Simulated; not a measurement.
# AlO: a trial structure relaxed, part 2 of 4

Where does AlO go from the start given, litharge type (P4/nmm, No. 129)?

DFT PBE, scalar-relativistic, plane waves, PAW.

## (4) Full relaxation

File input.yaml:

```yaml
crystal:
  lattice:
    - [3.4506134632, 0.0, 0.0]
    - [0.0, 3.4506134632, 0.0]
    - [0.0, 0.0, 4.33901612]
  atoms:
    - { symbol: Al, position: [0.0, 0.5, 0.1922366235] }
    - { symbol: Al, position: [0.5, 0.0, 0.8077633765] }
    - { symbol: O, position: [0.0, 0.0, 0.0] }
    - { symbol: O, position: [0.5, 0.5, 0.0] }
basis:
  ecutwfc: 420
kpoints:
  mp_grid: { grid: [14, 14, 10] }
hamiltonian:
  xc: pbe
scf:
  occupations: { method: gaussian, width: 0.1 }
output:
  forces: true
  stress: true
  eigenvalues: true
relax:
  adjacent_minimum: "off"
  f_tol: 0.01
  max_steps: 80
  cell: { stress_tol: 0.05 }
```

The run is started by

```sh
> dft run input.yaml --threads 1 --pin off --max-ram 2560MiB --backend cpu --events-out ev --progress --plain --runs-dir out
```

The log of the run:

```text
Warning: RAYON_NUM_THREADS=1 ignored (pool sized by the plan → 1); use --threads N
Engine: dft, x86_64-unknown-linux-gnu
Pseudopotentials: kind: paw
Pseudopotential: Al, paw, valence charge 3, recommended cutoff 420 eV (normal), Al.paw
Pseudopotential: O, paw, valence charge 6, recommended cutoff 420 eV (normal), O.paw
Functional definition: PBE
  parameter kappa = 0.804
  parameter beta = 0.06672455060314922
  exchange = pbe_x(kappa = kappa, mu = beta*pi^2/3)
  correlation = pbe_c(beta = beta)
Crystal: 4 atoms, lattice volume = 51.664 Å³
Basis set: ecut = 420 eV, 1019 PW (Γ), exchange–correlation on 48×48×60 points (8 copies of the dense FFT grid, shifted against one another)
Bands: 13, of which v1, the nominal top of the filled ones, is band 9 counted from 1 (8 counted from 0)
Symmetry: 16 space group operations
Space group: P4/nmm (ITA 129), of the structure as read, at distance tolerance 3.7e-5 Å
k-points: 216 of 1960
Non-local potential: Al, projectors of the file, l = 0: 2, l = 1: 2, l = 2: 1
Non-local potential: O, projectors of the file, l = 0: 2, l = 1: 2, l = 2: 1
PAW form: soft (Blöchl's): semilocal exchange-correlation on the pseudo side does not see the compensation charge
PAW one-centre angular grid: Al, 110 points (default); XC on 64 Gauss nodes
PAW one-centre angular grid: O, 110 points (default); XC on 64 Gauss nodes
Initial density: superposition of atomic densities (neutral atoms: chi_scale 0, normalization atom), corrected by the library's trained network
Initial wavefunctions: pseudopotential atomic-orbital guess
Functional: x = pbe(κ = 0.804, μ = 0.2195149727645171), c = pbe(β = 0.06672455060314922)
SCF iter   1: F=—  HF=-2212.579787 eV  |F-HF|=—  |Δ(HF+E_count)|=         —  Δρ=4.58e-3  dr2=1.63e-2  ethr=1.77e-3  ⟨swp⟩=5.5  Hψ=17258  notcnv=0
preconditioner: auto → none  [metal: Δε(μ)=0.014 eV  Ē_g=13.227 eV  σ=0.100 eV  W_gap=0.08  n_scr=6 (ndim 8)  ℏωp=21.6 eV  f_vac=0.000  D(μ)=1.20/eV (n_scr^D=6)  sad-step TF]
SCF iter   2: F=—  HF=-2212.579600 eV  |F-HF|=—  |Δ(HF+E_count)|=   1.88e-4  Δρ=2.63e-3  dr2=7.82e-3  ethr=9.08e-5  ⟨swp⟩=1.0  Hψ=4536  notcnv=0
SCF iter   3: F=—  HF=-2212.578006 eV  |F-HF|=—  |Δ(HF+E_count)|=   1.59e-3  Δρ=7.71e-4  dr2=5.00e-4  ethr=4.34e-5  ⟨swp⟩=2.4  Hψ=3627  notcnv=0
SCF iter   4: F=—  HF=-2212.577910 eV  |F-HF|=—  |Δ(HF+E_count)|=   9.62e-5  Δρ=1.23e-4  dr2=3.03e-6  ethr=2.78e-6  ⟨swp⟩=2.3  Hψ=4318  notcnv=0
SCF iter   5: F=—  HF=-2212.577796 eV  |F-HF|=—  |Δ(HF+E_count)|=   1.14e-4  Δρ=1.47e-5  dr2=1.20e-7  ethr=1.69e-8  ⟨swp⟩=2.0  Hψ=4550  notcnv=0
SCF iter   6: F=-2212.577796 eV  HF=-2212.577796 eV  |F-HF|=1.54e-9  |Δ(HF+E_count)|=   1.68e-8  Δρ=2.80e-6  dr2=3.70e-9  ethr=5.56e-10  ⟨swp⟩=5.6  Hψ=13591  notcnv=0
SCF 1 converged in 6 iterations: F = -2212.577796 eV  dr2 = 3.70e-9
relax step   1: F+E_penalty+E_count = -2212.57779569 eV  Δ(F+E_penalty+E_count) = +0.000e0 eV  max|allowed force component| = 1.017e-2 eV/Å  Δτ_max = 0.0000 Å  P = +0.191 GPa  Ω = 51.664 Å³  (6 SCF iters, dr2 threshold 1.00e-7 eV, accepted)
Crystal: 4 atoms, lattice volume = 52.176 Å³
Initial density: handed on by an earlier stage of this run
Initial wavefunctions: those handed on with the density
iter 1 solved again at ethr=4.10e-6 eV; its pass at ethr=3.10e-3 eV (dr2=7.37e-4 eV) is discarded
SCF iter   1: F=—  HF=-2212.575874 eV  |F-HF|=—  |Δ(HF+E_count)|=         —  Δρ=8.99e-4  dr2=7.30e-4  ethr=4.10e-6  ⟨swp⟩=1.4  Hψ=18685  notcnv=0
preconditioner: auto → none  [metal: Δε(μ)=0.031 eV  Ē_g=13.259 eV  σ=0.100 eV  W_gap=0.17  n_scr=6 (ndim 8)  ℏωp=21.7 eV  f_vac=0.000  D(μ)=1.20/eV (n_scr^D=6)]
SCF iter   2: F=—  HF=-2212.575663 eV  |F-HF|=—  |Δ(HF+E_count)|=   2.11e-4  Δρ=3.16e-4  dr2=6.12e-5  ethr=4.06e-6  ⟨swp⟩=2.6  Hψ=4159  notcnv=0
SCF iter   3: F=—  HF=-2212.575522 eV  |F-HF|=—  |Δ(HF+E_count)|=   1.41e-4  Δρ=9.87e-5  dr2=2.98e-6  ethr=3.40e-7  ⟨swp⟩=2.8  Hψ=4224  notcnv=0
iter 4 did not close the SCF: its close was put off for the readings that it lacked (scf_convergence_deferred on its scf_iter line)
SCF iter   4: F=-2212.575523 eV  HF=-2212.575523 eV  |F-HF|=7.71e-8  |Δ(HF+E_count)|=   1.07e-6  Δρ=2.36e-5  dr2=1.11e-7  ethr=1.65e-8  ⟨swp⟩=2.8  Hψ=3899  notcnv=0
iter 5 did not close the SCF: its close was put off for the readings that it lacked (scf_convergence_deferred on its scf_iter line)
SCF iter   5: F=-2212.575523 eV  HF=-2212.575523 eV  |F-HF|=4.14e-10  |Δ(HF+E_count)|=   9.13e-8  Δρ=9.89e-7  dr2=3.04e-10  ethr=6.18e-10  ⟨swp⟩=2.2  Hψ=4189  notcnv=0
SCF iter   6: F=-2212.575523 eV  HF=-2212.575523 eV  |F-HF|=0.00e0  |Δ(HF+E_count)|=  5.24e-10  Δρ=8.26e-8  dr2=1.96e-12  ethr=1.69e-12  ⟨swp⟩=1.0  Hψ=8386  notcnv=0
SCF 2 converged in 6 iterations: F = -2212.575523 eV  dr2 = 1.96e-12
relax step   2: F+E_penalty+E_count = -2212.57552309 eV  Δ(F+E_penalty+E_count) = +2.273e-3 eV  max|allowed force component| = 5.033e-2 eV/Å  Δτ_max = 0.0086 Å  P = -0.185 GPa  Ω = 52.176 Å³  energy of the carried Pulay correction = -1.560e-3 eV  (6 SCF iters, dr2 threshold 3.10e-7 eV, rejected (line search))
Crystal: 4 atoms, lattice volume = 51.835 Å³
iter 1 solved again at ethr=1.65e-6 eV; its pass at ethr=3.10e-3 eV (dr2=2.98e-4 eV) is discarded
SCF iter   1: F=—  HF=-2212.577693 eV  |F-HF|=—  |Δ(HF+E_count)|=         —  Δρ=5.88e-4  dr2=3.18e-4  ethr=1.65e-6  ⟨swp⟩=2.2  Hψ=18480  notcnv=0
preconditioner: auto → none  [metal: Δε(μ)=0.013 eV  Ē_g=13.381 eV  σ=0.100 eV  W_gap=0.07  n_scr=6 (ndim 8)  ℏωp=21.8 eV  f_vac=0.000  D(μ)=1.20/eV (n_scr^D=6)]
SCF iter   2: F=—  HF=-2212.577601 eV  |F-HF|=—  |Δ(HF+E_count)|=   9.22e-5  Δρ=2.17e-4  dr2=2.80e-5  ethr=1.65e-6  ⟨swp⟩=2.6  Hψ=4207  notcnv=0
SCF iter   3: F=—  HF=-2212.577475 eV  |F-HF|=—  |Δ(HF+E_count)|=   1.26e-4  Δρ=6.53e-5  dr2=1.36e-6  ethr=1.56e-7  ⟨swp⟩=2.8  Hψ=4283  notcnv=0
SCF iter   4: F=—  HF=-2212.577475 eV  |F-HF|=—  |Δ(HF+E_count)|=   3.96e-7  Δρ=1.67e-5  dr2=5.36e-8  ethr=7.53e-9  ⟨swp⟩=2.5  Hψ=4033  notcnv=0
SCF iter   5: F=—  HF=-2212.577475 eV  |F-HF|=—  |Δ(HF+E_count)|=   4.21e-8  Δρ=6.28e-7  dr2=1.29e-10  ethr=2.98e-10  ⟨swp⟩=2.2  Hψ=4127  notcnv=0
SCF iter   6: F=-2212.577475 eV  HF=-2212.577475 eV  |F-HF|=9.09e-13  |Δ(HF+E_count)|=  1.76e-10  Δρ=6.12e-8  dr2=1.88e-12  ethr=1.00e-12  ⟨swp⟩=4.2  Hψ=9633  notcnv=0
SCF 3 converged in 6 iterations: F = -2212.577475 eV  dr2 = 1.88e-12
relax step   3: F+E_penalty+E_count = -2212.57747456 eV  Δ(F+E_penalty+E_count) = +3.211e-4 eV  max|allowed force component| = 4.981e-3 eV/Å  Δτ_max = 0.0026 Å  P = +0.037 GPa  Ω = 51.835 Å³  energy of the carried Pulay correction = -5.246e-4 eV  (6 SCF iters, accepted)
Initial wavefunctions: pseudopotential atomic-orbital guess (no wavefunctions were taken with the density)
iter 1 solved again at ethr=1.80e-8 eV; its pass at ethr=3.10e-3 eV (dr2=3.24e-6 eV) is discarded
SCF iter   1: F=—  HF=-2212.578100 eV  |F-HF|=—  |Δ(HF+E_count)|=         —  Δρ=5.80e-5  dr2=7.93e-8  ethr=1.80e-8  ⟨swp⟩=3.1  Hψ=25304  notcnv=0
preconditioner: auto → none  [metal: Δε(μ)=0.012 eV  Ē_g=13.376 eV  σ=0.100 eV  W_gap=0.07  n_scr=6 (ndim 8)  ℏωp=21.8 eV  f_vac=0.000  D(μ)=1.21/eV (n_scr^D=6)]
SCF iter   2: F=—  HF=-2212.577989 eV  |F-HF|=—  |Δ(HF+E_count)|=   1.11e-4  Δρ=2.91e-5  dr2=2.03e-8  ethr=4.41e-10  ⟨swp⟩=2.0  Hψ=4802  notcnv=0
SCF iter   3: F=—  HF=-2212.577992 eV  |F-HF|=—  |Δ(HF+E_count)|=   3.35e-6  Δρ=4.42e-6  dr2=3.00e-9  ethr=1.13e-10  ⟨swp⟩=2.0  Hψ=4686  notcnv=0
SCF iter   4: F=—  HF=-2212.577993 eV  |F-HF|=—  |Δ(HF+E_count)|=   4.66e-8  Δρ=1.12e-6  dr2=6.65e-11  ethr=1.67e-11  ⟨swp⟩=2.3  Hψ=4603  notcnv=0
iter 5 did not close the SCF: its close was put off for the readings that it lacked (scf_convergence_deferred on its scf_iter line)
SCF iter   5: F=-2212.577993 eV  HF=-2212.577993 eV  |F-HF|=1.86e-11  |Δ(HF+E_count)|=   4.60e-9  Δρ=2.57e-7  dr2=1.73e-11  ethr=1.00e-12  ⟨swp⟩=2.0  Hψ=4100  notcnv=0
SCF iter   6: F=-2212.577993 eV  HF=-2212.577993 eV  |F-HF|=0.00e0  |Δ(HF+E_count)|=  2.27e-11  Δρ=1.03e-8  dr2=1.89e-14  ethr=1.00e-12  ⟨swp⟩=2.8  Hψ=8939  notcnv=0
SCF 4 converged in 6 iterations: F = -2212.577993 eV  dr2 = 1.89e-14
relax step   4: F+E_penalty+E_count = -2212.57799251 eV  Δ(F+E_penalty+E_count) = -5.180e-4 eV  max|allowed force component| = 4.950e-3 eV/Å  Δτ_max = 0.0000 Å  P = +0.056 GPa  Ω = 51.835 Å³  stress off target by 6.40e-2 GPa  SCF on the basis re-selected at this cell (its energy is not comparable with the rows above)  (6 SCF iters)
basis re-selected at this cell: Δ(F+E_penalty+E_count) = -5.180e-4 eV, ΔP = +0.019 GPa vs the last step (what re-selecting the basis moved, of the pressure what is left beyond the Pulay correction that the steps carried, after the strain that the cell walked since its last selection, with what the two solves' SCF thresholds leave and, on support functions, any second-order correction that the steps lacked; it is no measure of the basis error at this ecutwfc). This SCF's stress stands 6.40e-2 GPa from its target on what of the cell is left free (relax.cell.stress_tol is 5.00e-2 GPa) and its largest allowed force component is 4.95e-3 eV/Å (relax.f_tol is 1.00e-2 eV/Å): not within both, so this SCF does not close the relaxation
Crystal: 4 atoms, lattice volume = 51.848 Å³
iter 1 solved again at ethr=7.65e-9 eV; its pass at ethr=3.10e-3 eV (dr2=1.38e-6 eV) is discarded
SCF iter   1: F=—  HF=-2212.578077 eV  |F-HF|=—  |Δ(HF+E_count)|=         —  Δρ=6.00e-5  dr2=1.41e-6  ethr=7.65e-9  ⟨swp⟩=2.3  Hψ=17632  notcnv=0
preconditioner: auto → none  [metal: Δε(μ)=0.012 eV  Ē_g=13.371 eV  σ=0.100 eV  W_gap=0.07  n_scr=6 (ndim 8)  ℏωp=21.8 eV  f_vac=0.000  D(μ)=1.21/eV (n_scr^D=6)]
SCF iter   2: F=—  HF=-2212.577957 eV  |F-HF|=—  |Δ(HF+E_count)|=   1.21e-4  Δρ=1.20e-5  dr2=5.32e-8  ethr=7.65e-9  ⟨swp⟩=2.0  Hψ=4750  notcnv=0
iter 3 did not close the SCF: its close was put off for the readings that it lacked (scf_convergence_deferred on its scf_iter line)
SCF iter   3: F=-2212.577957 eV  HF=-2212.577957 eV  |F-HF|=1.69e-9  |Δ(HF+E_count)|=  3.46e-10  Δρ=5.19e-6  dr2=8.64e-9  ethr=2.96e-10  ⟨swp⟩=1.5  Hψ=3606  notcnv=0
iter 4 did not close the SCF: its close was put off for the readings that it lacked (scf_convergence_deferred on its scf_iter line)
SCF iter   4: F=-2212.577957 eV  HF=-2212.577957 eV  |F-HF|=2.32e-11  |Δ(HF+E_count)|=   2.50e-9  Δρ=4.55e-7  dr2=7.71e-11  ethr=4.80e-11  ⟨swp⟩=2.7  Hψ=5068  notcnv=0
iter 5 did not close the SCF: its close was put off for the readings that it lacked (scf_convergence_deferred on its scf_iter line)
SCF iter   5: F=-2212.577957 eV  HF=-2212.577957 eV  |F-HF|=1.36e-12  |Δ(HF+E_count)|=  4.37e-11  Δρ=4.23e-8  dr2=5.20e-13  ethr=1.00e-12  ⟨swp⟩=2.1  Hψ=4370  notcnv=0
SCF iter   6: F=-2212.577957 eV  HF=-2212.577957 eV  |F-HF|=4.55e-13  |Δ(HF+E_count)|=  1.36e-12  Δρ=5.92e-9  dr2=9.11e-15  ethr=1.00e-12  ⟨swp⟩=1.0  Hψ=6480  notcnv=0
SCF 5 converged in 6 iterations: F = -2212.577957 eV  dr2 = 9.11e-15
relax step   5: F+E_penalty+E_count = -2212.57795667 eV  Δ(F+E_penalty+E_count) = +3.584e-5 eV  max|allowed force component| = 3.537e-3 eV/Å  Δτ_max = 0.0003 Å  P = +0.009 GPa  Ω = 51.848 Å³  energy of the carried Pulay correction = -3.809e-5 eV  (6 SCF iters, dr2 threshold 1.02e-8 eV, accepted)
iter 1 solved again at ethr=1.64e-8 eV; its pass at ethr=3.10e-3 eV (dr2=2.95e-6 eV) is discarded
SCF iter   1: F=—  HF=-2212.578125 eV  |F-HF|=—  |Δ(HF+E_count)|=         —  Δρ=5.16e-6  dr2=9.02e-9  ethr=1.64e-8  ⟨swp⟩=3.1  Hψ=25327  notcnv=0
preconditioner: auto → none  [metal: Δε(μ)=0.012 eV  Ē_g=13.372 eV  σ=0.100 eV  W_gap=0.07  n_scr=6 (ndim 8)  ℏωp=21.8 eV  f_vac=0.000  D(μ)=1.21/eV (n_scr^D=6)]
SCF iter   2: F=—  HF=-2212.578005 eV  |F-HF|=—  |Δ(HF+E_count)|=   1.20e-4  Δρ=4.05e-6  dr2=5.26e-9  ethr=5.01e-11  ⟨swp⟩=3.6  Hψ=6475  notcnv=0
SCF iter   3: F=—  HF=-2212.578005 eV  |F-HF|=—  |Δ(HF+E_count)|=  4.56e-10  Δρ=2.36e-6  dr2=1.55e-9  ethr=2.92e-11  ⟨swp⟩=1.1  Hψ=2943  notcnv=0
SCF iter   4: F=—  HF=-2212.578005 eV  |F-HF|=—  |Δ(HF+E_count)|=  2.36e-10  Δρ=7.23e-7  dr2=1.31e-10  ethr=8.63e-12  ⟨swp⟩=2.0  Hψ=4589  notcnv=0
iter 5 did not close the SCF: its close was put off for the readings that it lacked (scf_convergence_deferred on its scf_iter line)
SCF iter   5: F=-2212.578005 eV  HF=-2212.578005 eV  |F-HF|=4.55e-13  |Δ(HF+E_count)|=  5.73e-11  Δρ=7.55e-8  dr2=1.88e-12  ethr=1.00e-12  ⟨swp⟩=2.0  Hψ=4692  notcnv=0
SCF iter   6: F=-2212.578005 eV  HF=-2212.578005 eV  |F-HF|=1.36e-12  |Δ(HF+E_count)|=  2.27e-12  Δρ=4.25e-8  dr2=6.40e-13  ethr=1.00e-12  ⟨swp⟩=2.0  Hψ=7960  notcnv=0
SCF 6 converged in 6 iterations: F = -2212.578005 eV  dr2 = 6.40e-13
relax step   6: F+E_penalty+E_count = -2212.57800455 eV  Δ(F+E_penalty+E_count) = -4.788e-5 eV  max|allowed force component| = 3.545e-3 eV/Å  Δτ_max = 0.0000 Å  P = +0.010 GPa  Ω = 51.848 Å³  stress off target by 1.99e-2 GPa  SCF on the basis re-selected at this cell (its energy is not comparable with the rows above)  (6 SCF iters)
basis re-selected at this cell: Δ(F+E_penalty+E_count) = -4.788e-5 eV, ΔP = +0.001 GPa vs the last step (what re-selecting the basis moved, of the pressure what is left beyond the Pulay correction that the steps carried, after the strain that the cell walked since its last selection, with what the two solves' SCF thresholds leave and, on support functions, any second-order correction that the steps lacked; it is no measure of the basis error at this ecutwfc). This SCF's stress stands 1.99e-2 GPa from its target on what of the cell is left free (relax.cell.stress_tol is 5.00e-2 GPa) and its largest allowed force component is 3.54e-3 eV/Å (relax.f_tol is 1.00e-2 eV/Å): within both
SCF converged after 6 iterations
Free energy (F): -2212.578005 eV
Harris-Foulkes:  -2212.578005 eV  (|F-HF|=1.36e-12)
Internal energy: -2212.571978 eV  (E = F + TS)
E sigma→0 (E₀):  -2212.574991 eV
Entropy (-TS):   -0.006027 eV (-1.507 meV/atom)
Fermi energy:    7.190338 eV
--- Per-component energies (eV) ---
  E_band       = -30.920071
  E_kinetic    = 405.751358
  E_local      = -1085.818864  (includes V_loc(G=0)·N_el)
  E_nonlocal   = 114.295700
  E_hartree    = 431.359510
  E_xc         = -228.363923
  E_vxc        = -248.201887  (∫ρ·V_xc dr)
  E_paw        = -1251.507062  (= ΣΔE_a)
  E_vpaw       = -79.670341  (= ΣTr[D̂ρ^β])
  E_aug_tail   = 0.004961  (compensation charges beyond the density's cutoff)
  E_ewald      = -598.293658
  E_smearing   = -0.006027  (= −TS)
  E_closure    = 0.000000  (closes the sum)
  Σ components = -2212.578005   (vs F -2212.578005, Δ=0.00e0)
--- Forces (eV/Å), atoms counted from 1 ---
  atom   1  Al     0.00000000     0.00000000    -0.00354484
  atom   2  Al     0.00000000     0.00000000     0.00354484
  atom   3  O      0.00000000     0.00000000     0.00000000
  atom   4  O      0.00000000     0.00000000     0.00000000
  max |Σ_I F_I| component: 4.34e-19 eV/Å
--- Stress (GPa, compression-positive) ---
        0.019885       0.000000       0.000000
        0.000000       0.019885       0.000000
        0.000000       0.000000      -0.009356
  P = ⅓ Tr σ = 0.0101 GPa (0.101 kbar)
--- Band table (eV; the first three rows and the last of 216) ---
  k-point 0: bands = ["-14.7441", "-11.7793", "-0.9127", "-0.9127", "-0.3393", "2.7001", "2.8867", "3.4521", "3.4521", "10.5088", "13.2212", "13.3829", "14.3340"]
  k-point 1: bands = ["-14.7410", "-11.7786", "-0.9092", "-0.9092", "-0.5091", "2.6863", "3.1823", "3.4525", "3.4525", "10.5378", "12.5967", "13.8083", "13.9745"]
  k-point 2: bands = ["-14.7329", "-11.7766", "-0.9007", "-0.9007", "-0.8700", "2.6499", "3.4535", "3.4535", "3.9091", "10.5551", "11.8494", "13.4005", "13.4005"]
  k-point 215: bands = ["-13.0868", "-13.0868", "-2.5982", "-2.5982", "1.1367", "1.1367", "4.0815", "4.0815", "7.0853", "7.0853", "11.3538", "11.3538", "14.7546"]
--- Relaxed structure (4 steps of the walk, 3 accepted, 2 SCFs on fresh bases) ---
  F+E_penalty+E_count = -2212.57800455 eV   max|allowed force component| = 3.545e-3 eV/Å   (the final SCF, on the basis selected at the relaxed cell)
  cell:  # Å, volume = 51.8481 Å³
    - [3.4512681543225834, 4.1820265629588345e-36, 0.0]
    - [4.1820265629588345e-36, 3.4512681543225834, 0.0]
    - [0.0, 0.0, 4.352867242401159]
  atoms:
    - { symbol: Al, position: [1.0219872756181018e-38, 0.5, 0.19170503901988317] }
    - { symbol: Al, position: [0.5, -3.4066242520601724e-39, 0.8082949609801168] }
    - { symbol: O, position: [-3.065961826854264e-38, 1.0219872756180879e-38, -6.657949260121333e-35] }
    - { symbol: O, position: [0.5, 0.5, 6.657949260121333e-35] }
```

It took 26 s on 1 thread of Intel Xeon 6975P-C (Granite Rapids), shared host; peak memory 0.45 GiB.

Relaxation path:

```
step  E - E(step 1) (eV/cell)  largest force component (eV/Å)  pressure (GPa)  volume (Å³)
   1                   0.0000                          0.0102            0.19        51.66
   2                   0.0023                          0.0503           -0.18        52.18
   3                   0.0003                          0.0050            0.04        51.84
   4                  -0.0002                          0.0050            0.06        51.84
   5                  -0.0002                          0.0035            0.01        51.85
   6                  -0.0002                          0.0035            0.01        51.85
```

Step 1 is the start. Steps 4, 6 each repeat the geometry before them on a plane-wave basis chosen anew, so the energy can jump there without any move. Step 2 was tried and not accepted.

|  | before | after | change |
| --- | --- | --- | --- |
| a (Å) | 3.451 | 3.451 | 0.0 % |
| b (Å) | 3.451 | 3.451 | 0.0 % |
| c (Å) | 4.339 | 4.353 | +0.3 % |
| volume (Å³/atom) | 12.92 | 12.96 | +0.4 % |
| shortest distance (Å) | 1.916 | 1.917 | 0.0 % |
| space group (0.01 Å) | P4/nmm | P4/nmm | same |

The run keeps the 16 symmetry operations of the start, so it could not have lowered the symmetry.

## (5) Changed: accuracy high, ecutwfc left out

File input.yaml:

```yaml
crystal:
  lattice:
    - [3.4512681543, 0.0, 0.0]
    - [0.0, 3.4512681543, 0.0]
    - [0.0, 0.0, 4.3528672424]
  atoms:
    - { symbol: Al, position: [0.0, 0.5, 0.191705039] }
    - { symbol: Al, position: [0.5, 0.0, 0.808294961] }
    - { symbol: O, position: [0.0, 0.0, 0.0] }
    - { symbol: O, position: [0.5, 0.5, 0.0] }
kpoints:
  mp_grid: { grid: [14, 14, 10] }
hamiltonian:
  xc: pbe
scf:
  occupations: { method: gaussian, width: 0.1 }
output:
  forces: true
  eigenvalues: true
  stress: true
accuracy: high
```

The run is started by

```sh
> dft run input.yaml --threads 1 --pin off --max-ram 2560MiB --backend cpu --events-out ev --progress --plain --runs-dir out
```

The log of the run (excerpt; [...] marks lines left out):

```text
Warning: RAYON_NUM_THREADS=1 ignored (pool sized by the plan → 1); use --threads N
[...]
[... 4 set-up lines as earlier in the session ...]
[...]
Crystal: 4 atoms, lattice volume = 51.848 Å³
[...]
  atom   3  O      0.00000000     0.00000000     0.00000000
  atom   4  O      0.00000000     0.00000000     0.00000000
[...]
--- Stress (GPa, compression-positive) ---
        0.019885       0.000000       0.000000
        0.000000       0.019885       0.000000
        0.000000       0.000000      -0.009352
  P = ⅓ Tr σ = 0.0101 GPa (0.101 kbar)
--- Band table (eV; the first three rows and the last of 216) ---
  k-point 0: bands = ["-14.7441", "-11.7793", "-0.9127", "-0.9127", "-0.3393", "2.7001", "2.8867", "3.4521", "3.4521", "10.5088", "13.2212", "13.3829", "14.3340"]
[...]
```

Run time: 4 s. Hardware: 1 thread of Intel Xeon 6975P-C (Granite Rapids), shared host; peak memory 0.43 GiB.

```csv
run,ending,energy change,pressure (GPa),gap (eV),force (eV/Å),cycles,time
step 4,converged,0,0.0,0.00,0.00,-,26 s
variant,converged,0.0 meV/atom,0.0,0.00,0.00,7,4 s
```

Changing the accuracy level leaves the energy as it was (0.0 meV/atom).

## (6) Reference for the rattle test

File input.yaml:

```yaml
crystal:
  lattice:
    - [0.0, 3.4512681543, 0.0]
    - [0.0, 0.0, 4.3528672424]
    - [6.9025363086, 0.0, 0.0]
  atoms:
    - { symbol: Al, position: [0.5, 0.191705039, 0.0] }
    - { symbol: Al, position: [0.5, 0.191705039, 0.5] }
    - { symbol: Al, position: [1.0, 0.808294961, 0.25] }
    - { symbol: Al, position: [0.0, 0.808294961, 0.75] }
    - { symbol: O, position: [0.0, 0.0, 0.5] }
    - { symbol: O, position: [0.0, 0.0, 1.0] }
    - { symbol: O, position: [0.5, 0.0, 0.25] }
    - { symbol: O, position: [0.5, 0.0, 0.75] }
basis:
  ecutwfc: 420
kpoints:
  mp_grid: { grid: [8, 6, 4] }
hamiltonian:
  xc: pbe
scf:
  occupations: { method: gaussian, width: 0.1 }
output:
  forces: true
  stress: true
  eigenvalues: true
```

The run is started by

```sh
> dft run input.yaml --threads 1 --pin off --max-ram 2560MiB --backend cpu --events-out ev --progress --plain --runs-dir out
```

The log of the run (excerpt; [...] marks lines left out):

```text
[...]
SCF converged after 7 iterations
Free energy (F): -4425.168806 eV
[...]
E sigma→0 (E₀):  -4425.162178 eV
Entropy (-TS):   -0.013255 eV (-1.657 meV/atom)
Fermi energy:    7.187100 eV
[...]
--- Forces (eV/Å), atoms counted from 1 ---
  atom   1  Al     0.00000000    -0.00000000     0.00460062
  atom   2  Al     0.00000000     0.00000000     0.00460062
  atom   3  Al    -0.00000000    -0.00000000    -0.00460062
[...]
  atom   6  O     -0.00000000     0.00000000    -0.00000005
  atom   7  O     -0.00000000    -0.00000000     0.00000005
  atom   8  O     -0.00000000     0.00000000     0.00000005
[...]
--- Stress (GPa, compression-positive) ---
       -0.095303       0.000000       0.000000
        0.000000      -0.095301       0.000000
        0.000000       0.000000       0.072938
  P = ⅓ Tr σ = -0.0392 GPa (-0.392 kbar)
--- Band table (eV; the first three rows and the last of 60) ---
[... band rows left out ...]
[...]
```

Wall time 3.9 s (1 thread of Intel Xeon 6975P-C (Granite Rapids), shared host); peak memory 0.43 GiB.

The cell is 2 times the relaxed one, so that distortions of longer period can show.

(Part 2 of 4 ends here.)
